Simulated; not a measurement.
# Ca2Hg (fluorite type): the cost of one run

Program: an electronic-structure code. Level of theory: DFT PBE, with the methods named in each step. These are calculated values, not measurements.

### 1 The structure to begin with

Symmetry: Fm-3m, No. 225, cubic system. Conventional cell: a = 7.511 Å, b = 7.511 Å, c = 7.511 Å, α = 90.00°, β = 90.00°, γ = 90.00°. Hg (site symmetry m-3m) has 8 Ca at 3.25 Å in its first shell of neighbours. Ca (site symmetry -43m) has 4 Hg at 3.25 Å in its first shell of neighbours.

Structure file:

```cif
data_structure
_symmetry_space_group_name_H-M 'P 1'
_symmetry_Int_Tables_number 1
_cell_length_a 5.3109
_cell_length_b 5.3109
_cell_length_c 5.3109
_cell_angle_alpha 60.000
_cell_angle_beta 60.000
_cell_angle_gamma 60.000
_cell_volume 105.92
loop_
_atom_site_label
_atom_site_type_symbol
_atom_site_fract_x
_atom_site_fract_y
_atom_site_fract_z
_atom_site_occupancy
Hg1 Hg 0.00000 0.00000 0.00000 1
Ca1 Ca 0.25000 0.25000 0.25000 1
Ca2 Ca 0.75000 0.75000 0.75000 1
```

An invented auride-like structure; its stability wasn't tested.

Atoms are numbered in the order of the input: Hg1, Ca2, Ca3.

### 2 Cell and atoms relaxed, PAW

File input.yaml:

```yaml
crystal:
  lattice:
    - [0.0, 3.755379302, 3.755379302]
    - [3.755379302, 0.0, 3.755379302]
    - [3.755379302, 3.755379302, 0.0]
  atoms:
    - { symbol: Hg, position: [0.0, 0.0, 0.0] }
    - { symbol: Ca, position: [0.25, 0.25, 0.25] }
    - { symbol: Ca, position: [0.75, 0.75, 0.75] }
kpoints:
  mp_grid: { grid: [8, 8, 8] }
scf:
  occupations: { method: fermi_dirac, width: 0.05 }
hamiltonian:
  xc: pbe
  pseudopotentials: { kind: paw }
output:
  forces: true
  stress: true
  write_density: true
  write_potential: true
  elf: true
  volumetric_format: npy
relax:
  f_tol: 0.005
  max_steps: 50
  cell: {}
```

The run is started by

```sh
$ dft run input.yaml --threads 1 --pin off --max-ram 3072MiB --backend cpu --events-out ev --progress --plain --runs-dir out
```

**Question.** How long does this run take on 1 thread of Intel Xeon Platinum 8124M at 3.00GHz (Skylake/Cascade Lake), shared host, and how much memory does it need?

About 9.1 s, with a peak of 0.45 GiB.
